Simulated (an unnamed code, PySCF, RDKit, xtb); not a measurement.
# Solving CH3LiS2, step by step

Only the formula CH3LiS2 is given. Aim: find the structure of lowest free energy at 200 K, then its properties.

Plan: many cheap relaxations first (GFN2-xTB), then density-functional screening, relaxation at B3LYP/6-31G*, vibrations and a final energy. The numbers are computed, not measured.

4 further runs of the same task are left out: 4 set aside as unsound or not needed.

## Step 1: Candidates

A program enumerates the bonding patterns with one Lewis structure each (two rings at most, one unusual centre or charged pair), with their diastereomers. O–O, O–halogen and N–halogen bonds and N–N–N chains are not drawn. That gives 34 candidates.

c010 [Li][CH]1[SH]=[SH]1; c012 [Li][CH2][SH]=S; c026 [Li]/[CH]=[SH]\S; c071 S=[CH][Li-][SH2+]; c134 C[S@+]1[Li-][S]1; c176 [LiH-]/[S+]=C/S; c214 [Li]/[SH]=C/S; c262 C=[S+][Li-][SH]; c365 S[S@+]1[Li-][CH2]1; c425 [Li]/[SH]=C\S; c446 [Li][S@](=C)S; c462 [Li][S]CS; c466 [Li][S@H](=C)=S; c467 [Li]/[CH]=[SH]/S; c499 [Li][S@@H]1CS1; c504 [Li][S@H](#C)S; c510 [CH3][Li-][S+]=S; c546 [CH2+][Li-][S]S; c639 [Li][S@@]1=[SH]C1; c686 [Li][SH]=S=C; c696 [LiH-][S@+]1CS1; c700 [LiH-]/[S+]=C\S; c739 [LiH-][SH+]C=S; c745 [Li][S@](C)=S; c765 [Li-]1[CH2]S[SH+]1; c768 [Li-]1[S]C[SH+]1; c821 [Li][CH2]SS; c839 [Li][SH]=[SH]#C; c859 S[C@@H]1[Li-][SH+]1; c927 [Li][CH](S)S; c955 [SH][Li-][CH+]S; c957 [Li][S][SH]=C; c963 [Li][S]SC; c996 [Li][S@@H]1C=[SH]1.

Candidates are built by distance geometry, with a force field where one applies, in up to four conformers (letters a to d). 10 starts with atoms placed at random are added, to find patterns that the rules miss.

## Step 2: Cheap relaxation of all starts

All 48 starts are relaxed the same way. One of them, c466a (enumerated, embedded by distance geometry and UFF), in full:

Contents of start.xyz:

```xyz
7
c466a
C     -0.659064     1.688074     0.017915
Li    -1.200358     4.542664    -1.228721
S     -1.837956     2.777344     0.022856
S     -3.264523     2.143439    -0.642504
H     -2.057560     3.169713     1.292677
H     -0.364834     1.264241    -0.926416
H     -0.193997     1.361369     0.961420
```

Run with:

```console
xtb start.xyz --gfn 2 --opt
```

Standard output, shortened:

```text
* xtb version 6.7.1
[...]
          :  # basis functions                  31          :
[...]
          :  # electrons                        20          :
[...]
          :  Hamiltonian                  GFN2-xTB          :
[...]
          :  net charge                          0          :
          :  unpaired electrons                  0          :
[...]
   *** convergence criteria satisfied after 21 iterations ***
[...]
   *** GEOMETRY OPTIMIZATION CONVERGED AFTER 35 ITERATIONS ***
[...]
   *** convergence criteria satisfied after 3 iterations ***
[...]
         ::                     SUMMARY                     ::
         :::::::::::::::::::::::::::::::::::::::::::::::::::::
         :: total energy             -10.376448792765 Eh    ::
         :: gradient norm              0.000462920761 Eh/a0 ::
         :: HOMO-LUMO gap              2.294138057194 eV    ::
         ::.................................................::
         :: SCC energy               -10.455752982829 Eh    ::
         :: -> isotropic ES            0.051078972737 Eh    ::
         :: -> anisotropic ES          0.001515876487 Eh    ::
         :: -> anisotropic XC          0.005870228521 Eh    ::
         :: -> dispersion             -0.004297977886 Eh    ::
         :: repulsion energy           0.079304190065 Eh    ::
         :: add. restraining           0.000000000000 Eh    ::
         :: total charge               0.000000000000 e     ::
         :::::::::::::::::::::::::::::::::::::::::::::::::::::
[...]
        10        2.0000           -0.3277277              -8.9179 (HOMO)
        11                         -0.2434196              -6.6238 (LUMO)
[...]
     #   Z          covCN         q      C6AA      α(0)
     1   6 C        2.828    -0.149    31.829     9.245
     2   3 Li       0.765     0.528    42.249    20.855
     3  16 S        2.856     0.056   138.769    19.827
     4  16 S        1.718    -0.662   171.766    22.061
     5   1 H        0.922     0.167     1.281     1.770
     6   1 H        0.927     0.028     2.619     2.531
     7   1 H        0.926     0.032     2.558     2.501
[...]
     #   Z sym  total        # sym  WBO       # sym  WBO       # sym  WBO
 ---------------------------------------------------------------------------
     1   6 C    3.776 --     3 S    1.480     7 H    0.975     6 H    0.972
                             4 S    0.304
     2   3 Li   0.849 --     4 S    0.774
     3  16 S    3.250 --     1 C    1.480     5 H    0.926     4 S    0.782
     4  16 S    1.883 --     3 S    0.782     2 Li   0.774     1 C    0.304
     5   1 H    0.972 --     3 S    0.926
     6   1 H    0.999 --     1 C    0.972
     7   1 H    0.999 --     1 C    0.975
 ---------------------------------------------------------------------------
[...]
molecular dipole:
                 x           y           z       tot (Debye)
 q only:        0.311       0.686      -1.386
   full:        0.045       0.708      -1.964       5.309
molecular quadrupole (traceless):
[...]
          | TOTAL ENERGY              -10.376448792765 Eh   |
          | GRADIENT NORM               0.000462920761 Eh/α |
          | HOMO-LUMO GAP               2.294138057194 eV   |
           -------------------------------------------------
[...]
```

## Step 3: What the search left

48 of the 48 relaxations converged; 16 ended on a minimum already found. 32 distinct structures remain, the lowest 22 here:

```csv
label,start,SMILES after,spin,energy (kcal/mol),note
c963a,drawn,[CH3][S]1[Li][S]1 ‡,singlet,0.0,bonds changed
c315,random and drawn,[H]1[LiH]2[S]3[CH]1[S]23 ‡,singlet,5.7,
c639a,drawn,[Li]1[S][CH2][SH]1 ‡,singlet,11.2,bonds changed
c682,random and drawn,[LiH]1[S][CH][SH]1 ‡,singlet,18.1,
c180,random,[CH2]1[LiH]2[S][S]12 ‡,singlet,18.7,
c949,random,[CH2][S]1[LiH][S]1 ‡,singlet,19.2,
c700a,drawn,[LiH]1[S][CH][SH]1 ‡,singlet,20.7,bonds changed
c176a,drawn,[SH][C]1[H][LiH][S]1 ‡,singlet,23.5,bonds changed
c821a,drawn,[Li]1[CH2][S][SH]1 ‡,singlet,30.7,bonds changed
c262a,drawn,[CH2][S][Li][SH] ‡,singlet,32.4,
c446a,drawn,[CH2][S][Li][SH] ‡,singlet,34.2,bonds changed
c821b,drawn,[SH][S]1[Li][CH2]1 ‡,singlet,36.1,bonds changed
c957b,drawn,[Li]1[CH2][SH][S]1 ‡,singlet,39.6,bonds changed
c263,random,[CH3][Li]1[S][S]1 ‡,singlet,41.1,
c510a,drawn,[CH3][Li]1[S][S]1 ‡,singlet,41.1,bonds changed
c996a,drawn,[SH]1[Li]2[SH][CH]12 ‡,singlet,48.1,bonds changed
c010a,drawn,[SH][CH]1[Li][SH]1 ‡,singlet,49.1,bonds changed
c425a,drawn,[SH]1[Li]2[SH][CH]12 ‡,singlet,49.4,bonds changed
c859a,drawn,[SH][CH]1[Li][SH]1 ‡,singlet,49.7,
c467a,drawn,[SH][CH]1[Li][SH]1 ‡,singlet,51.1,bonds changed
c927a,drawn,[SH][CH]1[Li][SH]1 ‡,singlet,51.7,bonds changed
c466a,drawn,[Li][S][SH]=C,singlet,53.7,bonds changed
```

‡ marks the bonded skeleton alone, with all bonds drawn single: no Lewis structure was assigned that passes a check against the bond lengths.

## Step 4: Single points on the low minima

A choice of the minima (the low ones first, few conformers of a pattern, up to a cap) and the lowest that fell apart get a single point at r2SCAN-D4/def2-SVP on the tight-binding geometry, and one at HF/STO-3G for comparison. The lowest singlets are also tried as triplets at the same geometry (label ending in t). The first, c963a:

Contents of input.yaml:

```yaml
crystal:
  periodic: [false, false, false]
  atoms:
    - {symbol: C, position_ang: [-0.769887, 3.222149, 0.059270]}
    - {symbol: Li, position_ang: [-3.506359, 0.865246, -1.070001]}
    - {symbol: S, position_ang: [-1.681036, 0.346900, 0.003442]}
    - {symbol: S, position_ang: [-2.134707, 2.215614, 0.727078]}
    - {symbol: H, position_ang: [0.168115, 2.806515, 0.416652]}
    - {symbol: H, position_ang: [-0.801421, 3.212602, -1.028424]}
    - {symbol: H, position_ang: [-0.912715, 4.227842, 0.442228]}
basis:
  gaussian:
    orbitals: def2-SVP
total_charge: 0
hamiltonian:
  xc: r2scan
  dispersion: d4
scf:
  lower_state_search: "off"
```

Run with:

```console
dft run input.yaml --threads 1 --pin off --max-ram 2610MiB --events-out events.jsonl --progress --plain --runs-dir runs
```

Standard output, shortened:

```text
Warning: RAYON_NUM_THREADS=1 ignored (pool sized by the plan → 1); use --threads N
Functional definition: r2SCAN
  name "r2SCAN"
[...]
878 factors; their error is unknown
[...]
mean field -22952.60093872 eV, -843.4925266664 hartree, gradient 3.5e-6 eV, S^2 0.000000; 0 other end points of the search recorded, 0 dependent functions left out
reference -22952.60097439 eV, -843.4925279771 hartree; 22, 22 occupied and 52, 52 virtual orbitals, 878 factors
Total energy: -22952.63671600 eV, -843.4938414569 hartree
Checks for a lower state left out: stability, starts, cluster_reference, orbital_swaps, neighbouring_geometries, increment
```

Run time: 2.7 s. Hardware: 1 thread of Intel Xeon Platinum 8259CL at 2.50GHz (Skylake/Cascade Lake), shared host.

Relative energies in kcal/mol, each column from its lowest structure that stays in one piece:

```csv
label,SMILES,spin,GFN2-xTB,HF/STO-3G,r2SCAN-D4/def2-SVP
c963a,[CH3][S]1[Li][S]1 ‡,singlet,0.0,3.4,0.0
c639a,[Li]1[S][CH2][SH]1 ‡,singlet,11.2,0.0,2.9
c912,[H][H].[SH][C]1[Li][S]1 ‡,singlet,65.2,82.0,55.0
c963at,[CH3][S]1[Li][S]1 ‡,triplet,–,–,64.6
c700a,[LiH]1[S][CH][SH]1 ‡,singlet,20.7,58.0,69.7
c176a,[SH][C]1[H][LiH][S]1 ‡,singlet,23.5,69.6,69.9
c682,[LiH]1[S][CH][SH]1 ‡,singlet,18.1,60.9,70.7
c315,[H]1[LiH]2[S]3[CH]1[S]23 ‡,singlet,5.7,53.8,79.2
c949,[CH2][S]1[LiH][S]1 ‡,singlet,19.2,109.2,84.5
c180,[CH2]1[LiH]2[S][S]12 ‡,singlet,18.7,110.2,85.3
c639at,[Li]1[S][CH2][SH]1 ‡,triplet,–,–,86.4
c700at,[LiH]1[S][CH][SH]1 ‡,triplet,–,–,106.8
```

‡ marks the bonded skeleton alone, with all bonds drawn single: no Lewis structure was assigned that passes a check against the bond lengths.

## Step 5: Relaxing the best candidates

3 candidates are relaxed at B3LYP/6-31G* (chosen among the lowest in one piece, with other spins of them). The first, c963a:

Contents of input.yaml:

```yaml
crystal:
  periodic: [false, false, false]
  atoms:
    - symbol: C
      position_ang: [-0.769887, 3.222149, 0.059270]
    - symbol: Li
      position_ang: [-3.506359, 0.865246, -1.070001]
    - symbol: S
      position_ang: [-1.681036, 0.346900, 0.003442]
    - symbol: S
      position_ang: [-2.134707, 2.215614, 0.727078]
    - symbol: H
      position_ang: [0.168115, 2.806515, 0.416652]
    - symbol: H
      position_ang: [-0.801421, 3.212602, -1.028424]
    - symbol: H
      position_ang: [-0.912715, 4.227842, 0.442228]
basis:
  gaussian:
    orbitals: 6-31G_st_-spherical.json
magnetization:
  spin_polarized: false
  initial_magnetization: 0
hamiltonian:
  xc: {name: B3LYP}
scf:
  lower_state_search: off
relax:
  f_tol: 0.003
```

The basis set 6-31G* is read from a file made from the Basis Set Exchange's data (not shown).

Run with:

```console
dft run input.yaml --threads 1 --pin off --max-ram 2610MiB --events-out events.jsonl --progress --plain --runs-dir runs
```

Standard output, shortened:

```text
Warning: RAYON_NUM_THREADS=1 ignored (pool sized by the plan → 1); use --threads N
[...]
Functional definition: B3LYP
  name "B3LYP"
[...]
762 factors; integrals over basis functions are off by at most 4.0e-4 eV
[...]
mean field -22962.49696302 eV, -843.8561988515 hartree, gradient 4.6e-6 eV, S^2 0.000000; 0 other end points of the search recorded, 0 dependent functions left out
[...]
reference -22962.49721313 eV, -843.8562080429 hartree; 22, 22 occupied and 48, 48 virtual orbitals, 762 factors
relax step   1: F+E_penalty+E_count = -22962.49696302 eV  Δ(F+E_penalty+E_count) = +0.000e0 eV  max|allowed force component| = 1.327e0 eV/Å  Δτ_max = 0.0000 Å  (15 SCF iters, accepted)
[...]
relax step   3: F+E_penalty+E_count = -22962.64632695 eV  Δ(F+E_penalty+E_count) = -2.276e-2 eV  max|allowed force component| = 1.959e-1 eV/Å  Δτ_max = 0.1943 Å  (19 SCF iters, accepted)
[...]
relax step   9: F+E_penalty+E_count = -22962.65700746 eV  Δ(F+E_penalty+E_count) = -1.051e-5 eV  max|allowed force component| = 2.252e-3 eV/Å  Δτ_max = 0.0036 Å  (12 SCF iters, accepted)
Total energy: -22962.65725927 eV, -843.8620896301 hartree
Atom 0 at    -0.818991     3.188873     0.042782 Å, force    -0.001367    -0.002252     0.001081 eV/Å
Atom 1 at    -3.325432     1.192722    -1.017972 Å, force    -0.001581     0.000334    -0.000954 eV/Å
Atom 2 at    -1.682176     0.174248     0.018357 Å, force     0.001197    -0.000613     0.000563 eV/Å
Atom 3 at    -2.122284     2.119536     0.777100 Å, force     0.001642     0.001913    -0.000520 eV/Å
Atom 4 at     0.157549     2.876305     0.419836 Å, force    -0.000309     0.000475    -0.000541 eV/Å
Atom 5 at    -0.822881     3.128033    -1.049032 Å, force     0.000672    -0.000236    -0.000282 eV/Å
Atom 6 at    -1.023795     4.217151     0.359173 Å, force    -0.000254     0.000379     0.000653 eV/Å
Dipole moment:    -0.662639     0.632523    -0.744785 e Å
Checks for a lower state left out: stability, starts, cluster_reference, orbital_swaps, neighbouring_geometries, increment
```

Run time: 29 s. Hardware: 1 thread of Intel Xeon Platinum 8259CL at 2.50GHz (Skylake/Cascade Lake), shared host.

Energy change by step (eV): 0.0000, -0.1266, -0.1494, -0.1586, -0.1594, -0.1596, -0.1600, -0.1600, -0.1600.

After the run. Bond lengths: Li2–S3 2.194 Å, C1–S4 1.839 Å, Li2–S4 2.351 Å, S3–S4 2.134 Å, C1–H5 1.092 Å, C1–H6 1.094 Å, C1–H7 1.095 Å. Some angles: Li2–S3–S4 65.8°, S3–Li2–S4 55.9°, C1–S4–Li2 106.7°, C1–S4–S3 104.0°, Li2–S4–S3 58.3°, S4–C1–H5 109.2°, S4–C1–H6 111.3°, S4–C1–H7 107.3°, H5–C1–H6 109.4°, H5–C1–H7 109.6°.

## Step 6: After refinement

```csv
label,spin,r2SCAN-D4/def2-SVP (kcal/mol),"B3LYP/6-31G*, relaxed (kcal/mol)",time,note
c963a,singlet,0.0,0.0,29 s,
c639a,singlet,2.9,5.9,23 s,
c963at,triplet,64.6,36.2,3.7 min,rearranged to [CH3][S][Li][S] ‡
```

‡ marks the bonded skeleton alone, with all bonds drawn single: no Lewis structure was assigned that passes a check against the bond lengths.

c963a: Bond lengths: Li2–S3 2.194 Å, C1–S4 1.839 Å, Li2–S4 2.351 Å, S3–S4 2.134 Å, C1–H5 1.092 Å, C1–H6 1.094 Å, C1–H7 1.095 Å. Some angles: Li2–S3–S4 65.8°, S3–Li2–S4 55.9°, C1–S4–Li2 106.7°, C1–S4–S3 104.0°, Li2–S4–S3 58.3°, S4–C1–H5 109.2°, S4–C1–H6 111.3°, S4–C1–H7 107.3°, H5–C1–H6 109.4°, H5–C1–H7 109.6°.

c639a: Bond lengths: C1–S3 1.821 Å, Li2–S3 2.203 Å, C1–S4 1.915 Å, Li2–S4 2.426 Å, S4–H5 1.352 Å, C1–H6 1.093 Å, C1–H7 1.092 Å. Some angles: C1–S3–Li2 81.7°, S3–C1–S4 115.9°, S3–Li2–S4 86.2°, C1–S4–Li2 74.1°, S3–C1–H6 112.4°, S3–C1–H7 112.4°, S4–C1–H6 101.9°, S4–C1–H7 104.9°, C1–S4–H5 96.3°, Li2–S4–H5 89.7°.

c963at: Bond lengths: Li2–S3 2.292 Å, C1–S4 1.837 Å, Li2–S4 2.283 Å, C1–H5 1.092 Å, C1–H6 1.093 Å, C1–H7 1.095 Å. Angles: S3–Li2–S4 84.8°, C1–S4–Li2 106.4°, S4–C1–H5 109.6°, S4–C1–H6 112.4°, S4–C1–H7 108.2°, H5–C1–H6 109.2°, H5–C1–H7 108.8°, H6–C1–H7 108.7°.

## Step 7: Harmonic analysis of the finalists

The lowest few in one piece go on as finalists. Harmonic vibrations at B3LYP/6-31G* test each finalist and give the zero-point energy and the thermal terms. The first, c963a:

Contents of input.yaml:

```yaml
crystal:
  periodic: [false, false, false]
  atoms:
    - symbol: C
      position_ang: [-0.818991, 3.188873, 0.042782]
    - symbol: Li
      position_ang: [-3.325432, 1.192722, -1.017972]
    - symbol: S
      position_ang: [-1.682176, 0.174248, 0.018357]
    - symbol: S
      position_ang: [-2.122284, 2.119536, 0.777100]
    - symbol: H
      position_ang: [0.157549, 2.876305, 0.419836]
    - symbol: H
      position_ang: [-0.822881, 3.128033, -1.049032]
    - symbol: H
      position_ang: [-1.023795, 4.217151, 0.359173]
basis:
  gaussian: {orbitals: 6-31G_st_-spherical.json}
phonons: {}
scf: {lower_state_search: "off"}
hamiltonian: {xc: {name: B3LYP}}
```

The basis set 6-31G* is read from a file made from the Basis Set Exchange's data (not shown).

Run with:

```console
dft run input.yaml --threads 1 --pin off --max-ram 2610MiB --events-out events.jsonl --progress --plain --runs-dir runs
```

Standard output, shortened:

```text
Warning: RAYON_NUM_THREADS=1 ignored (pool sized by the plan → 1); use --threads N
[... 2 set-up lines as earlier in the session ...]
[...]
761 factors; integrals over basis functions are off by at most 4.1e-4 eV
[...]
mean field -22962.65700259 eV, -843.8620801972 hartree, gradient 5.8e-6 eV, S^2 0.000000; 0 other end points of the search recorded, 0 dependent functions left out
[...]
reference -22962.65725433 eV, -843.8620894485 hartree; 22, 22 occupied and 48, 48 virtual orbitals, 761 factors
[...]
761 factors; integrals over basis functions are off by at most 4.1e-4 eV
mean field -22962.65686046 eV, -843.8620749740 hartree, gradient 1.7e-6 eV, S^2 0.000000; 0 other end points of the search recorded, 0 dependent functions left out
[...]
reference -22962.65711220 eV, -843.8620842252 hartree; 22, 22 occupied and 48, 48 virtual orbitals, 761 factors
[...]
761 factors; integrals over basis functions are off by at most 4.1e-4 eV
[...]
Total energy: -22962.65725433 eV, -843.8620894485 hartree
Atom 0 at    -0.818991     3.188873     0.042782 Å, force    -0.001370    -0.002304     0.001153 eV/Å
Atom 1 at    -3.325432     1.192722    -1.017972 Å, force    -0.001677     0.000295    -0.001024 eV/Å
Atom 2 at    -1.682176     0.174248     0.018357 Å, force     0.001244    -0.000740     0.000493 eV/Å
Atom 3 at    -2.122284     2.119536     0.777100 Å, force     0.001715     0.002131    -0.000461 eV/Å
Atom 4 at     0.157549     2.876305     0.419836 Å, force    -0.000293     0.000520    -0.000501 eV/Å
Atom 5 at    -0.822881     3.128033    -1.049032 Å, force     0.000635    -0.000279    -0.000306 eV/Å
Atom 6 at    -1.023795     4.217151     0.359173 Å, force    -0.000255     0.000376     0.000646 eV/Å
Dipole moment:    -0.662636     0.632524    -0.744785 e Å
Vibrations: 145.09 166.33 220.80 322.04 445.15 566.23 680.52 986.25 988.81 1376.63 1484.31 1508.22 3055.92 3142.27 3159.28 cm⁻¹, zero-point energy 1.131222 eV
Checks for a lower state left out: stability, starts, cluster_reference, orbital_swaps, neighbouring_geometries, increment
```

Wall time 1.9 min (1 thread of Intel Xeon Platinum 8259CL at 2.50GHz (Skylake/Cascade Lake), shared host).

## Step 8: Thermal terms of the finalists

At 200 K and 1 atm, ideal gas, rigid rotor and harmonic oscillator:

```csv
label,SMILES,spin,point group,lowest mode (cm⁻¹),zero-point (kcal/mol),G − E (kcal/mol)
c963a,[CH3][S]1[Li][S]1 ‡,singlet,C1,145,26.1,14.6
c639a,[Li]1[S][CH2][SH]1 ‡,singlet,C1,114,24.8,13.4
c963at,[CH3][S][Li][S] ‡,triplet,C1,61,25.2,12.4
```

Chiral structures get −RT ln 2 for their mirror image.

‡ marks the bonded skeleton alone, with all bonds drawn single: no Lewis structure was assigned that passes a check against the bond lengths.

## Step 9: Energies at the top level

Single points at CCSD(T)/def2-TZVP on the refined geometries decide the order.

c963a, CCSD(T)/def2-TZVP:

Contents of input.yaml:

```yaml
crystal:
  periodic: [false, false, false]
  atoms:
    - {symbol: C, position_ang: [-0.818991, 3.188873, 0.042782]}
    - {symbol: Li, position_ang: [-3.325432, 1.192722, -1.017972]}
    - {symbol: S, position_ang: [-1.682176, 0.174248, 0.018357]}
    - {symbol: S, position_ang: [-2.122284, 2.119536, 0.777100]}
    - {symbol: H, position_ang: [0.157549, 2.876305, 0.419836]}
    - {symbol: H, position_ang: [-0.822881, 3.128033, -1.049032]}
    - {symbol: H, position_ang: [-1.023795, 4.217151, 0.359173]}
basis:
  gaussian:
    orbitals: def2-TZVP
correlation:
  method: ccsd_t
  frozen_orbitals: {S: 5, Li: 0, C: 1, H: 0}
```

Run with:

```console
dft run input.yaml --threads 1 --pin off --max-ram 2610MiB --events-out events.jsonl --progress --plain --runs-dir runs
```

Standard output, shortened:

```text
Warning: RAYON_NUM_THREADS=1 ignored (pool sized by the plan → 1); use --threads N
Functional definition: HF
  name "HF"
[...]
936 factors; integrals over basis functions are off by at most 1.4e-3 eV
[...]
mean field -22917.77738307 eV, -842.2127846004 hartree, gradient 3.3e-6 eV, S^2 0.000000; 0 other end points of the search recorded, 0 dependent functions left out
11 core orbitals not correlated: weight in the atoms' cores, before any rotation towards them, 1.000 or more for the frozen orbitals, at most 0.000 for the correlated occupied ones
reference -22917.77738307 eV, -842.2127846004 hartree; 11, 11 occupied and 115, 115 virtual orbitals, 936 factors
second order -15.08963056 eV of doubles, -0.00000000 eV of singles
cycle   1  -15.87406932 eV  change   -7.8e-1 eV  update   8.8e-2
[...]
cycle  10  -16.35974526 eV  change    2.6e-5 eV  update   2.5e-5
perturbative correction -0.73685026 eV, -0.0270787476 hartree
Total energy: -22934.87397860 eV, -842.8410728975 hartree
```

Wall time 22 s (1 thread of Intel Xeon Platinum 8259CL at 2.50GHz (Skylake/Cascade Lake), shared host); peak memory 0.76 GiB.

## Step 10: c639a at CCSD(T)/def2-TZVP

Contents of input.yaml:

```yaml
basis:
  gaussian:
    orbitals: def2-TZVP
crystal:
  periodic: [false, false, false]
  atoms:
    - {symbol: C, position_ang: [-1.344462, 1.843655, -0.497693]}
    - {symbol: Li, position_ang: [-2.721924, 3.821737, 0.599384]}
    - {symbol: S, position_ang: [-2.482641, 2.937754, -1.404635]}
    - {symbol: S, position_ang: [-0.858899, 2.417666, 1.263873]}
    - {symbol: H, position_ang: [0.000473, 3.384961, 0.872157]}
    - {symbol: H, position_ang: [-1.780187, 0.860499, -0.301765]}
    - {symbol: H, position_ang: [-0.395165, 1.705565, -1.019096]}
magnetization:
  spin_polarized: false
correlation:
  method: ccsd_t
  frozen_orbitals: {S: 5, Li: 0, C: 1, H: 0}
```

Run with:

```console
dft run input.yaml --threads 1 --pin off --max-ram 2610MiB --events-out events.jsonl --progress --plain --runs-dir runs
```

Standard output, shortened:

```text
Warning: RAYON_NUM_THREADS=1 ignored (pool sized by the plan → 1); use --threads N
[... 2 set-up lines as earlier in the session ...]
[...]
938 factors; integrals over basis functions are off by at most 1.3e-3 eV
[...]
mean field -22917.48824423 eV, -842.2021589440 hartree, gradient 6.3e-6 eV, S^2 0.000000; 0 other end points of the search recorded, 0 dependent functions left out
11 core orbitals not correlated: weight in the atoms' cores, before any rotation towards them, 1.000 or more for the frozen orbitals, at most 0.000 for the correlated occupied ones
reference -22917.48824423 eV, -842.2021589440 hartree; 11, 11 occupied and 115, 115 virtual orbitals, 938 factors
second order -15.10474837 eV of doubles, -0.00000000 eV of singles
cycle   1  -15.89064894 eV  change   -7.9e-1 eV  update   8.8e-2
[...]
cycle  10  -16.37825164 eV  change    1.3e-5 eV  update   1.7e-5
perturbative correction -0.73512879 eV, -0.0270154848 hartree
Total energy: -22934.60162466 eV, -842.8310640751 hartree
```

Run time: 20 s. Hardware: 1 thread of Intel Xeon Platinum 8259CL at 2.50GHz (Skylake/Cascade Lake), shared host; peak memory 0.77 GiB.

(Continued in part 2 of 2.)
